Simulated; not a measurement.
This was printed by a script on the Python package of the program (0.2.0), for a ladder of methods at one geometry of C₂H₂BF, SMILES FC1=CB1. What did the script look like? Settings (for the species named): MP2, cc-pVDZ basis, multiplicity 1. The script varies method: mp2, ccsd, ccsd_t.

```xyz
6

F    -0.6244   -1.9830    0.6720
C    -0.2411   -0.7268    0.2365
C     0.7647    0.0779   -0.3012
B    -0.4434    0.7331   -0.0071
H     1.8199    0.1573   -0.6610
H    -1.2336    1.6773    0.0146
```

```console
$ python run_methods.py
Hartree-Fock reference -200.937905 Ha
mp2      total -201.454248 Ha  correlation  -14.0504 eV  (92.3 % of the last)
ccsd     total -201.477950 Ha  correlation  -14.6954 eV  (96.6 % of the last)
ccsd_t   total -201.497073 Ha  correlation  -15.2157 eV  (100.0 % of the last)
```

One script that gives this output:

`run_methods.py`:
```python
# -*- coding: utf-8 -*-
import dft as az
from ase import Atoms

atoms = Atoms(["F", "C", "C", "B", "H", "H"], positions=[
    [-0.6244, -1.983, 0.672],
    [-0.2411, -0.7268, 0.2365],
    [0.7647, 0.0779, -0.3012],
    [-0.4434, 0.7331, -0.0071],
    [1.8199, 0.1573, -0.661],
    [-1.2336, 1.6773, 0.0146],
])
geometry = az.Crystal.molecule_from_ase(atoms)

setup = geometry.calculation().basis(gaussian="cc-pVDZ")

methods = ["mp2", "ccsd", "ccsd_t"]
reports = [setup.correlation(m).run(threads=1).report for m in methods]
print(f"Hartree-Fock reference {reports[0]['reference_energy_ev'] / 27.211386246:.6f} Ha")
best = reports[-1]["free_energy_ev"] - reports[-1]["reference_energy_ev"]
for method, each in zip(methods, reports):
    gained = each["free_energy_ev"] - each["reference_energy_ev"]
    print(f"{method:8s} total {each['free_energy_ev'] / 27.211386246:.6f} Ha  correlation {gained:9.4f} eV  ({100 * gained / best:.1f} % of the last)")
```

What to keep in mind:
- Total energies depend on the basis set; only differences at equal settings carry meaning.
- The geometry is a force-field or estimated start, not a minimum of this method, and the basis set is short of its limit. A lower total doesn't mark the better method: functionals have no common bound, and MP2 and coupled cluster aren't variational.
- Inner cores stay frozen, so this is valence correlation.
- The whole script took 3.1 s on 1 thread of Intel(R) Xeon(R) Processor @ 2.30GHz (shared host), peak memory 0.28 GiB.
